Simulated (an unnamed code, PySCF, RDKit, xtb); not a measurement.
# Solving CH2AlFO, step by step, part 2 of 2

Only the formula CH2AlFO is given. Aim: find the structure of lowest free energy at 298.15 K, then its properties.

xtb, the unnamed code and PySCF; isolated molecules. The steps go on from the part before.

## Step 12: Density, orbitals and dipole (PBE0/def2-TZVPD)

Input file input.yaml:

```yaml
crystal:
  periodic: [false, false, false]
  atoms:
    - {symbol: C, position_ang: [-0.703906, 1.047975, 0.618739]}
    - {symbol: Al, position_ang: [0.195028, 2.710618, 1.027295]}
    - {symbol: F, position_ang: [1.646411, 2.971356, 0.251655]}
    - {symbol: O, position_ang: [-0.000651, 0.870726, 1.642338]}
    - {symbol: H, position_ang: [-1.274377, 0.173467, 0.235266]}
    - {symbol: H, position_ang: [-0.436296, 3.801174, 1.958530]}
basis:
  gaussian: {orbitals: def2-TZVPD}
hamiltonian: {xc: pbe0}
output: {forces: true, orbitals: {seedname: orbitals}}
```

On the command line:

```console
$ dft run input.yaml --threads 2 --pin off --max-ram 4350MiB --events-out events.jsonl --progress --plain --runs-dir runs
```

Output, shortened:

```text
Warning: RAYON_NUM_THREADS=2 ignored (pool sized by the plan → 2); use --threads N
Functional definition: PBE0
  name "PBE0"
[...]
951 factors; their error is unknown
[...]
mean field -12425.04419639 eV, -456.6119522200 hartree, gradient 3.6e-5 eV, S^2 0.000000; 0 other end points of the search recorded, 0 dependent functions left out
[...]
reference -12425.04423575 eV, -456.6119536663 hartree; 19, 19 occupied and 159, 159 virtual orbitals, 951 factors
Total energy: -12425.04423575 eV, -456.6119536663 hartree
Atom 0 at    -0.703906     1.047975     0.618739 Å, force    -0.088545    -0.091932    -0.090470 eV/Å
Atom 1 at     0.195028     2.710618     1.027295 Å, force     0.286142    -0.162205    -0.126690 eV/Å
Atom 2 at     1.646411     2.971356     0.251655 Å, force    -0.379853    -0.069661     0.193262 eV/Å
Atom 3 at    -0.000651     0.870726     1.642338 Å, force     0.003691     0.141554    -0.057685 eV/Å
Atom 4 at    -1.274377     0.173467     0.235266 Å, force     0.157636     0.208246     0.112033 eV/Å
Atom 5 at    -0.436296     3.801174     1.958530 Å, force     0.020929    -0.026002    -0.030449 eV/Å
Dipole moment:    -0.470826    -0.241127    -0.057382 e Å
```

Wall time 6.6 s (2 threads of Intel Xeon at 2.50GHz (Skylake/Cascade Lake), shared host).

## Step 13: Frequencies after a tight-binding relaxation (GFN2-xTB)

Input file start.xyz:

```xyz
6
c708a
C     -0.703906     1.047975     0.618739
Al     0.195028     2.710618     1.027295
F      1.646411     2.971356     0.251655
O     -0.000651     0.870726     1.642338
H     -1.274377     0.173467     0.235266
H     -0.436296     3.801174     1.958530
```

On the command line:

```console
$ xtb start.xyz --gfn 2 --ohess tight
```

Output, shortened:

```text
* xtb version 6.7.1
[...]
          :  # basis functions                  24          :
[...]
          :  # electrons                        22          :
[...]
          :  Hamiltonian                  GFN2-xTB          :
[...]
          :  net charge                          0          :
          :  unpaired electrons                  0          :
[...]
   *** convergence criteria satisfied after 13 iterations ***
[...]
   *** GEOMETRY OPTIMIZATION CONVERGED AFTER 9 ITERATIONS ***
[...]
   *** convergence criteria satisfied after 3 iterations ***
[...]
         ::                     SUMMARY                     ::
         :::::::::::::::::::::::::::::::::::::::::::::::::::::
         :: total energy             -13.068519843725 Eh    ::
         :: gradient norm              0.000207757908 Eh/a0 ::
         :: HOMO-LUMO gap              2.001343166450 eV    ::
         ::.................................................::
         :: SCC energy               -13.142708186579 Eh    ::
         :: -> isotropic ES            0.054903799011 Eh    ::
         :: -> anisotropic ES         -0.000167674744 Eh    ::
         :: -> anisotropic XC          0.000681162274 Eh    ::
         :: -> dispersion             -0.002239651610 Eh    ::
         :: repulsion energy           0.074188342854 Eh    ::
         :: add. restraining           0.000000000000 Eh    ::
         :: total charge              -0.000000000000 e     ::
         :::::::::::::::::::::::::::::::::::::::::::::::::::::
[...]
        11        2.0000           -0.3975656             -10.8183 (HOMO)
        12                         -0.3240176              -8.8170 (LUMO)
[...]
     #   Z          covCN         q      C6AA      α(0)
     1   6 C        2.616     0.062    26.600     8.435
     2  13 Al       3.114     0.443    91.746    19.519
     3   9 F        0.672    -0.238    11.652     4.030
     4   8 O        1.569    -0.262    18.409     5.789
     5   1 H        0.922     0.070     2.088     2.260
     6   1 H        0.889    -0.075     4.773     3.419
[...]
          | TOTAL ENERGY              -13.068519843725 Eh   |
          | TOTAL ENTHALPY            -13.036398394891 Eh   |
          | TOTAL FREE ENERGY         -13.070757435279 Eh   |
          | GRADIENT NORM               0.000207708381 Eh/α |
[...]
```

## Step 14: Electronic excitations (TD-CAM-B3LYP/def2-SVPD)

An in-house driver calls PySCF's response routines at TD-CAM-B3LYP/def2-SVPD; it has no typed input.

Output:

```text
coarse grid: 6128 points
cycle   1  E = -456.3559083689  dE =  3.168e-01  |g| = 8.222e-01  |ddm| = 2.761e+00
cycle   2  E = -456.1566149682  dE =  1.993e-01  |g| = 1.374e+00  |ddm| = 1.497e+00
cycle   3  E = -456.4889790503  dE = -3.324e-01  |g| = 7.939e-02  |ddm| = 8.845e-01
cycle   4  E = -456.4894791759  dE = -5.001e-04  |g| = 6.726e-02  |ddm| = 1.007e-01
cycle   5  E = -456.4902594913  dE = -7.803e-04  |g| = 5.208e-03  |ddm| = 4.369e-02
cycle   6  E = -456.4902684167  dE = -8.925e-06  |g| = 1.014e-03  |ddm| = 9.103e-03
final grid: 56656 points
cycle   7  E = -456.5611992257  dE = -1.055e-05  |g| = 1.569e-03  |ddm| = 1.998e-02
cycle   8  E = -456.5611990638  dE =  1.620e-07  |g| = 1.987e-03  |ddm| = 3.193e-03
cycle   9  E = -456.5611997579  dE = -6.941e-07  |g| = 3.091e-04  |ddm| = 1.384e-03
cycle  10  E = -456.5611997826  dE = -2.476e-08  |g| = 1.518e-04  |ddm| = 4.182e-04
cycle  11  E = -456.5611997903  dE = -7.716e-09  |g| = 5.570e-05  |ddm| = 1.736e-04
cycle  12  E = -456.5611997930  dE = -2.635e-09  |g| = 2.267e-05  |ddm| = 1.342e-04
cycle  13  E = -456.5611997938  dE = -8.348e-10  |g| = 8.865e-06  |ddm| = 8.639e-05
converged SCF energy = -456.5611997938

Static polarisability (au): isotropic 37.660, principal 33.206 35.237 44.539

Singlet excitations
state   eV       nm        f      main configurations
  1   3.1970    387.8   0.00312   H->L 0.97
  2   6.5512    189.3   0.00499   H-1->L 0.94
  3   6.9270    179.0   0.11720   H->L+1 0.90
  4   7.1134    174.3   0.01016   H->L+2 0.76, H->L+4 0.17
  5   7.5483    164.3   0.02478   H->L+3 0.93
  6   8.1089    152.9   0.04847   H->L+4 0.40, H->L+2 0.15
  7   8.3760    148.0   0.01293   H-2->L 0.19, H-4->L 0.18, H-6->L 0.18
  8   8.4414    146.9   0.04988   H-1->L+1 0.24, H->L+5 0.20, H-1->L+2 0.14

Triplet excitations (Tamm-Dancoff, eV): 2.2887 5.9847 6.1022
```

The roots found:

```csv
excited state,energy (eV),strength
1,3.197,0.0031
2,6.551,0.0050
3,6.927,0.1172
4,7.113,0.0102
5,7.548,0.0248
6,8.109,0.0485
7,8.376,0.0129
8,8.441,0.0499
```

## Step 15: NMR shieldings (GIAO PBE0/pcSseg-1)

An in-house driver calls PySCF's response routines at GIAO PBE0/pcSseg-1; it has no typed input.

Output:

```text
coarse grid: 6128 points
cycle   1  E = -456.3237935430  dE =  3.432e-01  |g| = 8.210e-01  |ddm| = 2.274e+00
cycle   2  E = -455.9917072527  dE =  3.321e-01  |g| = 1.599e+00  |ddm| = 1.311e+00
cycle   3  E = -456.4388849117  dE = -4.472e-01  |g| = 1.454e-01  |ddm| = 8.941e-01
cycle   4  E = -456.4418509948  dE = -2.966e-03  |g| = 7.688e-02  |ddm| = 1.113e-01
cycle   5  E = -456.4428005756  dE = -9.496e-04  |g| = 1.022e-02  |ddm| = 3.992e-02
cycle   6  E = -456.4428214073  dE = -2.083e-05  |g| = 2.878e-03  |ddm| = 8.817e-03
cycle   7  E = -456.4428232898  dE = -1.882e-06  |g| = 4.034e-04  |ddm| = 2.446e-03
final grid: 56656 points
cycle   8  E = -456.4817943731  dE = -6.205e-06  |g| = 9.168e-03  |ddm| = 9.823e-03
cycle   9  E = -456.4817459381  dE =  4.843e-05  |g| = 1.857e-02  |ddm| = 1.281e-02
cycle  10  E = -456.4818091434  dE = -6.321e-05  |g| = 6.759e-04  |ddm| = 8.968e-03
cycle  11  E = -456.4818092311  dE = -8.770e-08  |g| = 1.614e-04  |ddm| = 5.676e-04
cycle  12  E = -456.4818092373  dE = -6.233e-09  |g| = 3.383e-05  |ddm| = 1.375e-04
cycle  13  E = -456.4818092375  dE = -1.796e-10  |g| = 1.590e-05  |ddm| = 3.016e-05
converged SCF energy = -456.4818092375

GIAO shielding tensors (ppm)
atom      isotropic    diamagn.    paramagn.     s11        s22        s33       span
  0 C     -183.315     250.121    -433.436   -548.396   -114.261    112.712    661.108
  1 Al     513.441     793.006    -279.566    419.774    431.226    689.322    269.549
  2 F      364.388     468.820    -104.432    291.955    342.873    458.335    166.380
  3 O     -503.706     395.724    -899.431  -1463.313   -471.750    423.944   1887.258
  4 H       16.107      29.439     -13.331      2.495     22.328     23.499     21.005
  5 H       27.431      27.274       0.158     24.839     25.086     32.369      7.529
```

Isotropic shieldings, averaged over atoms that the bond graph makes equivalent (absolute, not shifts):

```csv
atoms,shielding (ppm)
C1,-183.3
Al2,513.4
F3,364.4
O4,-503.7
H5,16.11
H6,27.43
```

## Step 16: The cation at the same geometry (PBE0/def2-TZVPD)

input.yaml, as its differences from that of step 12:

```diff
@@ -10,4 +10,9 @@
 basis:
-  gaussian: {orbitals: def2-TZVPD}
-hamiltonian: {xc: pbe0}
-output: {forces: true, orbitals: {seedname: orbitals}}
+  gaussian:
+    orbitals: def2-TZVPD
+total_charge: 1
+magnetization:
+  spin_polarized: true
+  initial_magnetization: 1
+hamiltonian:
+  xc: {name: PBE0}
```

On the command line:

```console
$ dft run input.yaml --threads 2 --pin off --max-ram 4350MiB --events-out events.jsonl --progress --plain --runs-dir runs
```

Output:

```text
Warning: RAYON_NUM_THREADS=2 ignored (pool sized by the plan → 2); use --threads N
[... 2 set-up lines as earlier in the session ...]
  parameter a = 0.25
  parameter kappa = 0.804
  parameter beta = 0.06672455060314922
  exchange = (1 - a)*pbe_x(kappa = kappa, mu = beta*pi^2/3) + a*exact_x
  correlation = pbe_c(beta = beta)
951 factors; their error is unknown
mean field evaluation 1: about -12397.4558 eV, gradient 7.0e1 eV
mean field evaluation 2: about -12315.0427 eV, gradient 1.6e2 eV
mean field evaluation 4: about -12412.7552 eV, gradient 1.7e1 eV
mean field evaluation 8: about -12414.7273 eV, gradient 5.7e-1 eV
mean field evaluation 16: about -12414.7551 eV, gradient 3.8e-3 eV
mean field -12414.75505892 eV, -456.2338333920 hartree, gradient 5.6e-5 eV, S^2 0.754805; 2 other end points of the search recorded, 0 dependent functions left out
reference -12414.75509284 eV, -456.2338346387 hartree; 19, 18 occupied and 159, 160 virtual orbitals, 951 factors
Total energy: -12414.75509284 eV, -456.2338346387 hartree
```

Wall time 11 s (2 threads of Intel Xeon at 2.50GHz (Skylake/Cascade Lake), shared host).

Difference from the parent: 10.29 eV.

## Step 17: The anion at the same geometry (PBE0/def2-TZVPD)

input.yaml, as its differences from that of step 16:

```diff
@@ -1 +1,4 @@
+basis:
+  gaussian:
+    orbitals: def2-TZVPD
 crystal:
@@ -9,6 +12,3 @@
     - {symbol: H, position_ang: [-0.436296, 3.801174, 1.958530]}
-basis:
-  gaussian:
-    orbitals: def2-TZVPD
-total_charge: 1
+total_charge: -1
 magnetization:
@@ -18 +18,3 @@
   xc: {name: PBE0}
+scf:
+  lower_state_search: "off"
```

On the command line:

```console
$ dft run input.yaml --threads 2 --pin off --max-ram 4350MiB --events-out events.jsonl --progress --plain --runs-dir runs
```

Output, shortened:

```text
Warning: RAYON_NUM_THREADS=2 ignored (pool sized by the plan → 2); use --threads N
[... 2 set-up lines as earlier in the session ...]
[...]
951 factors; their error is unknown
[...]
mean field -12425.29806528 eV, -456.6212817296 hartree, gradient 4.6e-6 eV, S^2 0.756053; 0 other end points of the search recorded, 0 dependent functions left out
reference -12425.29810806 eV, -456.6212833018 hartree; 20, 19 occupied and 158, 159 virtual orbitals, 951 factors
Total energy: -12425.29810806 eV, -456.6212833018 hartree
Checks for a lower state left out: stability, starts, cluster_reference, orbital_swaps, neighbouring_geometries, increment
```

Wall time 6.3 s (2 threads of Intel Xeon at 2.50GHz (Skylake/Cascade Lake), shared host).

Parent less the species with the added electron: 0.25 eV.

## Step 18: The triplet at the same geometry (PBE0/def2-TZVPD)

input.yaml, as its differences from that of step 17:

```diff
@@ -1,4 +1 @@
-basis:
-  gaussian:
-    orbitals: def2-TZVPD
 crystal:
@@ -12,9 +9,9 @@
     - {symbol: H, position_ang: [-0.436296, 3.801174, 1.958530]}
-total_charge: -1
+basis:
+  gaussian:
+    orbitals: def2-TZVPD
 magnetization:
   spin_polarized: true
-  initial_magnetization: 1
+  initial_magnetization: 2
 hamiltonian:
-  xc: {name: PBE0}
-scf:
-  lower_state_search: "off"
+  xc: pbe0
```

On the command line:

```console
$ dft run input.yaml --threads 2 --pin off --max-ram 4350MiB --events-out events.jsonl --progress --plain --runs-dir runs
```

Output, shortened:

```text
Warning: RAYON_NUM_THREADS=2 ignored (pool sized by the plan → 2); use --threads N
[... 7 set-up lines as earlier in the session ...]
951 factors; their error is unknown
mean field evaluation 1: about -12418.0215 eV, gradient 3.7e1 eV
mean field evaluation 2: about -12411.3879 eV, gradient 6.0e1 eV
mean field evaluation 4: about -12422.7531 eV, gradient 3.1e0 eV
mean field evaluation 8: about -12422.7918 eV, gradient 2.5e-1 eV
mean field evaluation 16: about -12422.8198 eV, gradient 3.7e-4 eV
mean field -12422.81977118 eV, -456.5302061011 hartree, gradient 4.3e-5 eV, S^2 2.008260; 0 other end points of the search recorded, 0 dependent functions left out
reference -12422.81981385 eV, -456.5302076694 hartree; 20, 18 occupied and 158, 160 virtual orbitals, 951 factors
Total energy: -12422.81981385 eV, -456.5302076694 hartree
```

Wall time 8.1 s (2 threads of Intel Xeon at 2.50GHz (Skylake/Cascade Lake), shared host).

It lies 2.22 eV above the singlet.

## Step 19: Stability of the closed-shell solution (PBE0/def2-SVP)

Input file job.py:

```python
from pyscf import gto, dft

mol = gto.Mole()
mol.atom = '''
C   -0.703906   1.047975   0.618739
Al   0.195028   2.710618   1.027295
F    1.646411   2.971356   0.251655
O   -0.000651   0.870726   1.642338
H   -1.274377   0.173467   0.235266
H   -0.436296   3.801174   1.958530
'''
mol.charge = 0
mol.verbose = 3
mol.basis = 'def2-svp'
mol.max_memory = 3100
mol.build()

calc0 = dft.RKS(mol)
calc0.xc = 'pbe0'
calc0 = calc0.density_fit(auxbasis='def2-universal-jkfit')
calc0.grids.level = 3
calc0.max_cycle = 100
calc0.kernel()
if not calc0.converged:
    calc0 = calc0.newton().run(calc0.mo_coeff, calc0.mo_occ)

e_tot = calc0.e_tot
print('Final energy', e_tot)
mo_i, mo_e, stable_i, stable_e = calc0.stability(internal=True, external=True, return_status=True)
print('stable: internal', stable_i, 'external', stable_e)
```

On the command line:

```console
$ OMP_NUM_THREADS=2 python job.py
```

Output:

```text
converged SCF energy = -456.263422054284
Final energy -456.2634220542839
<class 'pyscf.df.df_jk.DFRKS'> wavefunction is stable in the internal stability analysis
<class 'pyscf.df.df_jk.DFRKS'> wavefunction is stable in the real -> complex stability analysis
<class 'pyscf.df.df_jk.DFRKS'> wavefunction is stable in the RHF/RKS -> UHF/UKS stability analysis
stable: internal True external True
```

## Step 20: What came out

The summary covers parts 1 to 2.

| quantity | value |
| --- | --- |
| lowest structure found | [F][Al@@H-]1[CH]=[O+]1, singlet, C1 |
| next finalist | O=[CH][AlH][F], singlet, 5.8 kcal/mol higher in G |
| share at equilibrium, among the finalists | 100.0 % |
| funnel | 32 starts, 24 minima at GFN2-xTB, 10 screening runs, 5 relaxed, 4 ranked |
| harmonic wavenumbers, lowest and highest (PBE0-D3(BJ)/def2-SVP) | 196 and 3014 cm⁻¹ |
| rotational constants, same geometry | 0.5344, 0.1401, 0.1325 cm⁻¹ |
| dipole moment (PBE0/def2-TZVPD) | 2.56 D |
| HOMO energy (PBE0/def2-TZVPD) | -7.76 eV |
| LUMO energy (PBE0/def2-TZVPD) | -2.39 eV |
| HOMO–LUMO gap (PBE0/def2-TZVPD) | 5.37 eV |
| lowest excitation (TD-CAM-B3LYP/def2-SVPD) | 3.20 eV (f = 0.003) |
| strongest of the states computed, same level | 6.93 eV (f = 0.117) |
| lowest triplet excitation, same level, Tamm-Dancoff | 2.29 eV |
| vertical ionisation energy | 10.29 eV |
| vertical electron affinity | 0.25 eV |
| vertical triplet less singlet | +2.22 eV |

**Reading.** The lowest structure found is `[F][Al@@H-]1[CH]=[O+]1`. Among the finalists first place is clear (5.8 kcal/mol); structures outside the list aren't covered. GFN2-xTB, HF/STO-3G, r2SCAN-D4/def2-SVP, PBE0-D3(BJ)/def2-SVP, HF/def2-TZVPP and MP2/def2-TZVPP already put its bonding pattern lowest among the structures in one piece. The search is not exhaustive (a finite list of starts, one conformer a finalist), so a lower isomer can't be ruled out. Patterns outside the rules of the enumeration were met only by chance. The lowest isomer need not be the one that is made and kept in a bottle, which depends on barriers.
